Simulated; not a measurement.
# GaBi: the cost of one run

Program: an electronic-structure code. Level of theory: DFT PBE, scalar-relativistic, plane waves, PAW. These are calculated values, not measurements.

1 further run of the same task is left out (it didn't finish).

## Step 1: Starting point

It takes space group P4/mmm (No. 123, tetragonal). The conventional cell has a = 3.415 Å, b = 3.415 Å, c = 4.594 Å, α = 90.00°, β = 90.00°, γ = 90.00°. Ga (site symmetry 4/mmm) is surrounded by 8 Bi at 3.33 Å and 4 Ga at 3.41 Å. Bi (site symmetry 4/mmm) has 8 Ga at 3.33 Å and 4 Bi at 3.41 Å as nearest neighbours.

Structure file:

```xyz
2
Lattice="3.4150 0.0000 0.0000 0.0000 3.4150 0.0000 0.0000 0.0000 4.5937" Properties=species:S:1:pos:R:3 pbc="T T T"
Ga    1.7075    1.7075    2.2968
Bi    0.0000    0.0000    0.0000
```

The cell was relaxed beforehand at this level, from a database cell with other species swapped in; it needn't be the stable form of this composition. At a tolerance of 0.05 Å it has space group P4/mmm (No. 123); it has 26.79 Å³/atom, an uncorrected energy of +0.09 eV/atom over the elements.

## Step 2: Electronic structure at the relaxed geometry

Input file input.yaml:

```yaml
crystal:
  lattice:
    - [3.4149747316, 0.0, 0.0]
    - [0.0, 3.4149747316, 0.0]
    - [0.0, 0.0, 4.5936561596]
  atoms:
    - { symbol: Ga, position: [0.5, 0.5, 0.5] }
    - { symbol: Bi, position: [0.0, 0.0, 0.0] }
basis:
  ecutwfc: 420
kpoints:
  mp_grid: { grid: [16, 16, 12] }
  band_path:
    path:
      - [[0.0, 0.0, 0.0], [0.0, 0.5, 0.0], [0.5, 0.5, 0.0], [0.0, 0.0, 0.0], [0.0, 0.0, 0.5], [0.0, 0.5, 0.5], [0.5, 0.5, 0.5], [0.0, 0.0, 0.5]]
      - [[0.0, 0.5, 0.0], [0.0, 0.5, 0.5]]
      - [[0.5, 0.5, 0.0], [0.5, 0.5, 0.5]]
    npoints: 14
hamiltonian:
  xc: pbe
scf:
  occupations: { method: gaussian, width: 0.1 }
  n_extra_bands: 6
output:
  forces: true
  stress: true
  eigenvalues: true
  populations: true
  dos: { projected: true, de: 0.02, nscf_kmesh: { grid: [20, 20, 15] } }
  bader: true
  write_density: true
  write_potential: true
  elf: true
  volumetric_format: npy
```

Run with:

```console
dft run input.yaml --threads 1 --pin off --max-ram 2560MiB --backend cpu --events-out ev --progress --plain --runs-dir out
```

Q: Estimate wall time and peak memory on 1 thread of Arm Neoverse V2, shared host.

About 45 s, with a peak of 0.61 GiB.
